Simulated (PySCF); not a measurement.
# C5H8Si: core binding energies at several levels of theory, part 2 of 4

PySCF 2.14.0. Atoms count from 0.

## 5. X-ray photoelectron lines: PBE0, X2C

What the job is given:

```
{"job": {"kind": "xps", "xc": "PBE0"}, "charge": 0, "multiplicity": 1}
C     -1.018235     2.208136     1.271691
C     -1.007855     1.276518     0.490957
C     -0.924294     0.140530    -0.365955
C     -1.667160     0.023892    -1.483746
Si     0.313253    -1.197122     0.145625
C      2.032842    -0.468000     0.306055
H     -1.043630     3.042983     1.947039
H     -2.379047     0.798082    -1.787915
H     -1.581696    -0.857230    -2.126170
H     -0.119068    -1.780325     1.453498
H      0.266323    -2.265305    -0.901108
H      2.761697    -1.239325     0.598886
H      2.359810    -0.024871    -0.646679
H      2.038784     0.321792     1.072868
```

Level: delta-SCF UKS PBE0, pcX-2 on the ionised atom, pcseg-1 elsewhere, spin-free X2C.

What it wrote:

```text
ground state, core basis on atom 0 (C), 159 functions
  cycle   1  E = -484.93939219  |g| = 3.94e-01
  cycle   2  E = -484.94016567  |g| = 3.81e-01
  cycle   3  E = -484.97954662  |g| = 6.04e-02
  cycle   4  E = -484.98022142  |g| = 3.83e-02
  cycle   5  E = -484.98060966  |g| = 1.12e-02
  cycle   6  E = -484.98063653  |g| = 4.19e-03
  cycle   7  E = -484.98064031  |g| = 1.31e-03
  cycle   8  E = -484.98064058  |g| = 1.64e-04
  E(ground) = -484.98105548 Eh
hole in C 1s of atom 0
  cycle   1  E = -473.75598700  |g| = 1.51e+00
  cycle   2  E = -472.71605788  |g| = 1.94e+00
  cycle   3  E = -474.18043355  |g| = 5.28e-01
  cycle   4  E = -474.29705140  |g| = 2.57e-01
  cycle   5  E = -474.33541897  |g| = 4.56e-02
  cycle   6  E = -474.33654636  |g| = 1.78e-02
  cycle   7  E = -474.33675562  |g| = 8.10e-03
  cycle   8  E = -474.33683680  |g| = 5.03e-03
  cycle   9  E = -474.33687924  |g| = 3.27e-03
  cycle  10  E = -474.33691649  |g| = 1.88e-03
  cycle  11  E = -474.33692105  |g| = 4.91e-04
  E(ion) = -474.33732126 Eh   <S^2> = 0.7981   hole on atom = 1.000   binding energy = 289.631 eV
ground state, core basis on atom 1 (C), 159 functions
  cycle   1  E = -484.98170497  |g| = 6.18e-02
  cycle   2  E = -484.98121932  |g| = 4.95e-02
  cycle   3  E = -484.98130111  |g| = 4.58e-02
  cycle   4  E = -484.98183239  |g| = 2.66e-03
  cycle   5  E = -484.98183539  |g| = 2.62e-04
  E(ground) = -484.98212792 Eh
hole in C 1s of atom 1
  cycle   1  E = -473.74835267  |g| = 1.52e+00
  cycle   2  E = -472.94360915  |g| = 1.89e+00
  cycle   3  E = -474.11985808  |g| = 6.55e-01
  cycle   4  E = -474.26607375  |g| = 2.88e-01
  cycle   5  E = -474.30765846  |g| = 8.31e-02
  cycle   6  E = -474.31176002  |g| = 2.46e-02
  cycle   7  E = -474.31214966  |g| = 1.13e-02
  cycle   8  E = -474.31231052  |g| = 5.61e-03
  cycle   9  E = -474.31245116  |g| = 3.48e-03
  cycle  10  E = -474.31252832  |g| = 1.51e-03
  cycle  11  E = -474.31253473  |g| = 7.88e-04
  cycle  12  E = -474.31253709  |g| = 4.53e-04
  E(ion) = -474.31283733 Eh   <S^2> = 0.8131   hole on atom = 1.000   binding energy = 290.326 eV
ground state, core basis on atom 2 (C), 159 functions
  cycle   1  E = -484.98001627  |g| = 5.96e-02
  cycle   2  E = -484.97996712  |g| = 2.32e-02
  cycle   3  E = -484.97996095  |g| = 2.35e-02
  cycle   4  E = -484.98009172  |g| = 4.06e-03
  cycle   5  E = -484.98009631  |g| = 1.22e-04
  E(ground) = -484.98021999 Eh
hole in C 1s of atom 2
  cycle   1  E = -473.73219922  |g| = 1.53e+00
  cycle   2  E = -472.94939550  |g| = 1.88e+00
  cycle   3  E = -474.16802985  |g| = 5.42e-01
  cycle   4  E = -474.24395613  |g| = 3.62e-01
  cycle   5  E = -474.30681566  |g| = 8.51e-02
  cycle   6  E = -474.30998636  |g| = 2.77e-02
  cycle   7  E = -474.31046725  |g| = 8.42e-03
  cycle   8  E = -474.31056263  |g| = 4.18e-03
  cycle   9  E = -474.31064729  |g| = 2.70e-03
  cycle  10  E = -474.31070525  |g| = 1.74e-03
  cycle  11  E = -474.31071450  |g| = 6.83e-04
  cycle  12  E = -474.31071571  |g| = 2.73e-04
  E(ion) = -474.31082342 Eh   <S^2> = 0.8025   hole on atom = 1.000   binding energy = 290.329 eV
ground state, core basis on atom 3 (C), 159 functions
  cycle   1  E = -484.97767781  |g| = 6.17e-02
  cycle   2  E = -484.97736842  |g| = 4.17e-02
  cycle   3  E = -484.97749721  |g| = 3.52e-02
  cycle   4  E = -484.97781455  |g| = 5.25e-03
  cycle   5  E = -484.97782207  |g| = 9.78e-04
  cycle   6  E = -484.97782125  |g| = 1.46e-04
  E(ground) = -484.97816552 Eh
hole in C 1s of atom 3
  cycle   1  E = -473.73604567  |g| = 1.51e+00
  cycle   2  E = -472.88090506  |g| = 1.87e+00
  cycle   3  E = -474.17956221  |g| = 5.08e-01
  cycle   4  E = -474.22069794  |g| = 4.26e-01
  cycle   5  E = -474.31959031  |g| = 1.15e-01
  cycle   6  E = -474.32606122  |g| = 2.28e-02
  cycle   7  E = -474.32639395  |g| = 6.00e-03
  cycle   8  E = -474.32643498  |g| = 3.54e-03
  cycle   9  E = -474.32645963  |g| = 2.04e-03
  cycle  10  E = -474.32647748  |g| = 8.57e-04
  cycle  11  E = -474.32647943  |g| = 3.73e-04
  E(ion) = -474.32675728 Eh   <S^2> = 0.7863   hole on atom = 1.000   binding energy = 289.840 eV
ground state, core basis on atom 4 (Si), 170 functions
  cycle   1  E = -485.04408359  |g| = 2.09e-01
  cycle   2  E = -485.04406892  |g| = 3.30e-02
  cycle   3  E = -485.04385531  |g| = 3.95e-02
  cycle   4  E = -485.04424115  |g| = 9.79e-03
  cycle   5  E = -485.04426408  |g| = 1.22e-03
  cycle   6  E = -485.04426363  |g| = 5.52e-04
  cycle   7  E = -485.04426489  |g| = 6.14e-05
  E(ground) = -485.04459236 Eh
hole in Si 1s of atom 4
  cycle   1  E = -416.19182732  |g| = 4.39e+00
  cycle   2  E = -416.53513200  |g| = 1.93e+00
  cycle   3  E = -417.01393997  |g| = 6.85e-01
  cycle   4  E = -417.18241713  |g| = 4.21e-01
  cycle   5  E = -417.26213896  |g| = 1.58e-01
  cycle   6  E = -417.27454209  |g| = 3.78e-02
  cycle   7  E = -417.27521703  |g| = 1.44e-02
  cycle   8  E = -417.27533440  |g| = 2.52e-03
  cycle   9  E = -417.27533852  |g| = 4.16e-04
  E(ion) = -417.27567686 Eh   <S^2> = 0.7519   hole on atom = 1.000   binding energy = 1844.086 eV
hole in Si 2p of atom 4
  cycle   1  E = -480.80304375  |g| = 1.23e+00
  cycle   2  E = -480.78209982  |g| = 9.82e-01
  cycle   3  E = -481.08996216  |g| = 2.90e-01
  cycle   4  E = -481.12361422  |g| = 1.62e-01
  cycle   5  E = -481.13521849  |g| = 5.19e-02
  cycle   6  E = -481.13647397  |g| = 1.99e-02
  cycle   7  E = -481.13669563  |g| = 3.44e-03
  cycle   8  E = -481.13670269  |g| = 7.14e-04
  cycle   9  E = -481.13670244  |g| = 2.67e-04
  E(ion) = -481.13704843 Eh   <S^2> = 0.7527   hole on atom = 1.002   binding energy = 106.330 eV
  2p3/2 = 106.141 eV   2p1/2 = 106.757 eV
ground state, core basis on atom 5 (C), 159 functions
  cycle   1  E = -484.97648579  |g| = 5.78e-02
  cycle   2  E = -484.97649247  |g| = 1.18e-02
  cycle   3  E = -484.97648153  |g| = 1.33e-02
  cycle   4  E = -484.97652703  |g| = 3.97e-03
  cycle   5  E = -484.97652966  |g| = 5.63e-04
  cycle   6  E = -484.97653009  |g| = 3.52e-05
  E(ground) = -484.97676131 Eh
hole in C 1s of atom 5
  cycle   1  E = -473.76748872  |g| = 1.51e+00
  cycle   2  E = -473.45458994  |g| = 1.55e+00
  cycle   3  E = -474.30429548  |g| = 2.41e-01
  cycle   4  E = -474.32444961  |g| = 9.58e-02
  cycle   5  E = -474.32867340  |g| = 3.67e-02
  cycle   6  E = -474.32928735  |g| = 1.29e-02
  cycle   7  E = -474.32937111  |g| = 4.69e-03
  cycle   8  E = -474.32938407  |g| = 2.07e-03
  cycle   9  E = -474.32938761  |g| = 6.35e-04
  cycle  10  E = -474.32938782  |g| = 2.70e-04
  E(ion) = -474.32971974 Eh   <S^2> = 0.7627   hole on atom = 1.000   binding energy = 289.721 eV
```

Wall time 64 s (1 thread of Arm Neoverse V1, shared host); peak memory 0.66 GiB.

The holes in one table. −ε is the ground-state orbital energy:

| hole | stands for | environment | ΔSCF (eV; 2p as the shell's mean) | −ε (eV) | ⟨S²⟩ |
| --- | --- | --- | --- | --- | --- |
| C1s on C0 | C0 | terminal alkyne carbon | 289.63 | 278.5 | 0.798 |
| C1s on C1 | C1 | alkyne carbon | 290.33 | 278.7 | 0.813 |
| C1s on C2 | C2 | fully substituted alkene carbon | 290.33 | 279.1 | 0.802 |
| C1s on C3 | C3 | terminal =CH2 carbon | 289.84 | 278.9 | 0.786 |
| Si1s on Si4 | Si4 | silicon bonded to 2 C, 2 H | 1844.09 | 1806.5 | 0.752 |
| Si2p on Si4 | Si4 | silicon bonded to 2 C, 2 H | 106.35 | 99.4 | 0.753 |
| C1s on C5 | C5 | methyl carbon bonded to Si | 289.72 | 278.0 | 0.763 |

With the spin-orbit splitting: Si4 2p3/2 106.14, 2p1/2 106.76 eV. The table gives each 2p level as the mean over the whole 2p shell (two parts 2p3/2, one part 2p1/2), which differs a little from the single hole in the log.

## 6. Core holes by ΔSCF: PBE, X2C

The job, as its differences from that of step 5:

```diff
@@ -1,2 +1,2 @@
-{"job": {"kind": "xps", "xc": "PBE0"}, "charge": 0, "multiplicity": 1}
+{"job": {"kind": "xps", "xc": "PBE"}, "charge": 0, "multiplicity": 1}
 C     -1.018235     2.208136     1.271691
```

Method: delta-SCF UKS PBE, pcX-2 on the ionised atom, pcseg-1 elsewhere, spin-free X2C.

What it wrote:

```text
ground state, core basis on atom 0 (C), 159 functions
  cycle   1  E = -484.84558311  |g| = 5.68e-01
  cycle   2  E = -484.75292340  |g| = 7.87e-01
  cycle   3  E = -484.92804595  |g| = 1.46e-01
  cycle   4  E = -484.93294405  |g| = 8.27e-02
  cycle   5  E = -484.93484671  |g| = 2.40e-02
  cycle   6  E = -484.93495004  |g| = 1.40e-02
  cycle   7  E = -484.93499634  |g| = 4.33e-03
  cycle   8  E = -484.93500245  |g| = 6.06e-04
  cycle   9  E = -484.93500334  |g| = 1.72e-04
  E(ground) = -484.93552947 Eh
hole in C 1s of atom 0
  cycle   1  E = -473.72469872  |g| = 1.52e+00
  cycle   2  E = -470.79794080  |g| = 2.61e+00
  cycle   3  E = -474.00779469  |g| = 6.73e-01
  cycle   4  E = -474.07114808  |g| = 6.59e-01
  cycle   5  E = -474.27251001  |g| = 2.58e-01
  cycle   6  E = -474.30291917  |g| = 8.07e-02
  cycle   7  E = -474.30625229  |g| = 2.77e-02
  cycle   8  E = -474.30655233  |g| = 1.45e-02
  cycle   9  E = -474.30667106  |g| = 3.56e-03
  cycle  10  E = -474.30668028  |g| = 1.16e-03
  cycle  11  E = -474.30668172  |g| = 8.83e-04
  cycle  12  E = -474.30668293  |g| = 2.16e-04
  E(ion) = -474.30718772 Eh   <S^2> = 0.7792   hole on atom = 1.000   binding energy = 289.212 eV
ground state, core basis on atom 1 (C), 159 functions
  cycle   1  E = -484.93584616  |g| = 7.71e-02
  cycle   2  E = -484.93404444  |g| = 8.83e-02
  cycle   3  E = -484.93407851  |g| = 8.65e-02
  cycle   4  E = -484.93599049  |g| = 1.33e-02
  cycle   5  E = -484.93604448  |g| = 3.72e-03
  cycle   6  E = -484.93604759  |g| = 4.42e-04
  E(ground) = -484.93641135 Eh
hole in C 1s of atom 1
  cycle   1  E = -473.71749692  |g| = 1.53e+00
  cycle   2  E = -468.54745464  |g| = 2.99e+00
  cycle   3  E = -473.56448189  |g| = 9.47e-01
  cycle   4  E = -473.69010128  |g| = 1.04e+00
  cycle   5  E = -474.24384892  |g| = 2.63e-01
  cycle   6  E = -474.26268758  |g| = 1.91e-01
  cycle   7  E = -474.28194857  |g| = 5.34e-02
  cycle   8  E = -474.28318095  |g| = 2.89e-02
  cycle   9  E = -474.28360691  |g| = 6.38e-03
  cycle  10  E = -474.28363865  |g| = 2.19e-03
  cycle  11  E = -474.28364842  |g| = 9.74e-04
  cycle  12  E = -474.28365098  |g| = 8.01e-04
  cycle  13  E = -474.28365077  |g| = 3.13e-04
  E(ion) = -474.28402390 Eh   <S^2> = 0.7815   hole on atom = 1.000   binding energy = 289.866 eV
ground state, core basis on atom 2 (C), 159 functions
  cycle   1  E = -484.93399296  |g| = 7.37e-02
  cycle   2  E = -484.93362779  |g| = 4.21e-02
  cycle   3  E = -484.93302309  |g| = 6.19e-02
  cycle   4  E = -484.93402887  |g| = 1.47e-02
  cycle   5  E = -484.93409495  |g| = 2.56e-03
  cycle   6  E = -484.93409609  |g| = 4.07e-04
  E(ground) = -484.93425164 Eh
hole in C 1s of atom 2
  cycle   1  E = -473.70029560  |g| = 1.54e+00
  cycle   2  E = -471.98940918  |g| = 2.38e+00
  cycle   3  E = -473.93571463  |g| = 8.02e-01
  cycle   4  E = -473.99809306  |g| = 6.83e-01
  cycle   5  E = -474.25046275  |g| = 2.22e-01
  cycle   6  E = -474.27067554  |g| = 1.19e-01
  cycle   7  E = -474.27866399  |g| = 3.09e-02
  cycle   8  E = -474.27923859  |g| = 9.95e-03
  cycle   9  E = -474.27929558  |g| = 2.97e-03
  cycle  10  E = -474.27930292  |g| = 1.34e-03
  cycle  11  E = -474.27930817  |g| = 5.96e-04
  cycle  12  E = -474.27930756  |g| = 2.38e-04
  E(ion) = -474.27945410 Eh   <S^2> = 0.7764   hole on atom = 1.000   binding energy = 289.932 eV
ground state, core basis on atom 3 (C), 159 functions
  cycle   1  E = -484.93209807  |g| = 7.72e-02
  cycle   2  E = -484.93053635  |g| = 8.00e-02
  cycle   3  E = -484.93090260  |g| = 7.02e-02
  cycle   4  E = -484.93231936  |g| = 6.45e-03
  cycle   5  E = -484.93233149  |g| = 2.64e-03
  cycle   6  E = -484.93233311  |g| = 8.48e-04
  cycle   7  E = -484.93233378  |g| = 1.94e-04
  E(ground) = -484.93277459 Eh
hole in C 1s of atom 3
  cycle   1  E = -473.70703835  |g| = 1.53e+00
  cycle   2  E = -471.94213525  |g| = 2.33e+00
  cycle   3  E = -473.94953066  |g| = 7.73e-01
  cycle   4  E = -473.97420712  |g| = 7.25e-01
  cycle   5  E = -474.26724829  |g| = 2.38e-01
  cycle   6  E = -474.29417321  |g| = 7.21e-02
  cycle   7  E = -474.29701768  |g| = 2.05e-02
  cycle   8  E = -474.29719296  |g| = 7.37e-03
  cycle   9  E = -474.29722764  |g| = 2.07e-03
  cycle  10  E = -474.29723030  |g| = 6.22e-04
  cycle  11  E = -474.29723032  |g| = 2.73e-04
  E(ion) = -474.29759072 Eh   <S^2> = 0.7729   hole on atom = 1.000   binding energy = 289.398 eV
ground state, core basis on atom 4 (Si), 170 functions
  cycle   1  E = -484.99917087  |g| = 2.67e-01
  cycle   2  E = -484.99888704  |g| = 5.46e-02
  cycle   3  E = -484.99685557  |g| = 9.52e-02
  cycle   4  E = -484.99921560  |g| = 2.84e-02
  cycle   5  E = -484.99942882  |g| = 2.92e-03
  cycle   6  E = -484.99943080  |g| = 1.37e-03
  cycle   7  E = -484.99943012  |g| = 3.88e-04
  E(ground) = -484.99985599 Eh
hole in Si 1s of atom 4
  cycle   1  E = -416.17982801  |g| = 4.42e+00
  cycle   2  E = -415.21385364  |g| = 2.68e+00
  cycle   3  E = -413.95400586  |g| = 2.09e+00
  cycle   4  E = -417.11494718  |g| = 5.11e-01
  cycle   5  E = -417.02963987  |g| = 6.85e-01
  cycle   6  E = -417.23742123  |g| = 2.54e-01
  cycle   7  E = -417.26940325  |g| = 7.29e-02
  cycle   8  E = -417.27187191  |g| = 3.80e-02
  cycle   9  E = -417.27273516  |g| = 9.33e-03
  cycle  10  E = -417.27278637  |g| = 2.38e-03
  cycle  11  E = -417.27279003  |g| = 4.00e-04
  E(ion) = -417.27323135 Eh   <S^2> = 0.7514   hole on atom = 1.000   binding energy = 1842.935 eV
hole in Si 2p of atom 4
  cycle   1  E = -480.76592778  |g| = 1.24e+00
  cycle   2  E = -480.15171484  |g| = 1.48e+00
  cycle   3  E = -480.90250313  |g| = 5.87e-01
  cycle   4  E = -481.02831843  |g| = 3.82e-01
  cycle   5  E = -481.08817793  |g| = 1.62e-01
  cycle   6  E = -481.09805139  |g| = 8.82e-02
  cycle   7  E = -481.10268720  |g| = 1.80e-02
  cycle   8  E = -481.10290183  |g| = 2.37e-03
  cycle   9  E = -481.10290498  |g| = 7.52e-04
  cycle  10  E = -481.10290515  |g| = 3.06e-04
  E(ion) = -481.10334217 Eh   <S^2> = 0.7519   hole on atom = 1.002   binding energy = 106.030 eV
  2p3/2 = 105.803 eV   2p1/2 = 106.426 eV
ground state, core basis on atom 5 (C), 159 functions
  cycle   1  E = -484.93104942  |g| = 7.29e-02
  cycle   2  E = -484.93094736  |g| = 2.61e-02
  cycle   3  E = -484.93059299  |g| = 4.47e-02
  cycle   4  E = -484.93106382  |g| = 1.81e-02
  cycle   5  E = -484.93115125  |g| = 2.17e-03
  cycle   6  E = -484.93115301  |g| = 3.91e-04
  E(ground) = -484.93143765 Eh
hole in C 1s of atom 5
  cycle   1  E = -473.73275926  |g| = 1.52e+00
  cycle   2  E = -471.63374055  |g| = 2.36e+00
  cycle   3  E = -474.16178726  |g| = 4.55e-01
  cycle   4  E = -474.24538746  |g| = 2.88e-01
  cycle   5  E = -474.27592276  |g| = 1.96e-01
  cycle   6  E = -474.29343712  |g| = 7.54e-02
  cycle   7  E = -474.29642152  |g| = 1.19e-02
  cycle   8  E = -474.29641798  |g| = 1.27e-02
  cycle   9  E = -474.29651779  |g| = 1.92e-03
  cycle  10  E = -474.29652079  |g| = 9.40e-04
  cycle  11  E = -474.29652144  |g| = 4.11e-04
  E(ion) = -474.29695185 Eh   <S^2> = 0.7604   hole on atom = 1.000   binding energy = 289.379 eV
```

Wall time 34 s (1 thread of Arm Neoverse V1, shared host); peak memory 0.69 GiB.

The holes in one table. −ε is the ground-state orbital energy:

| hole | stands for | environment | ΔSCF (eV; 2p as the shell's mean) | −ε (eV) | ⟨S²⟩ |
| --- | --- | --- | --- | --- | --- |
| C1s on C0 | C0 | terminal alkyne carbon | 289.21 | 269.2 | 0.779 |
| C1s on C1 | C1 | alkyne carbon | 289.87 | 269.4 | 0.781 |
| C1s on C2 | C2 | fully substituted alkene carbon | 289.93 | 269.8 | 0.776 |
| C1s on C3 | C3 | terminal =CH2 carbon | 289.40 | 269.6 | 0.773 |
| Si1s on Si4 | Si4 | silicon bonded to 2 C, 2 H | 1842.94 | 1783.4 | 0.751 |
| Si2p on Si4 | Si4 | silicon bonded to 2 C, 2 H | 106.01 | 93.9 | 0.752 |
| C1s on C5 | C5 | methyl carbon bonded to Si | 289.38 | 268.8 | 0.760 |

With the spin-orbit splitting: Si4 2p3/2 105.80, 2p1/2 106.43 eV. The table gives each 2p level as the mean over the whole 2p shell (two parts 2p3/2, one part 2p1/2), which differs a little from the single hole in the log.

(Part 2 of 4 ends here.)
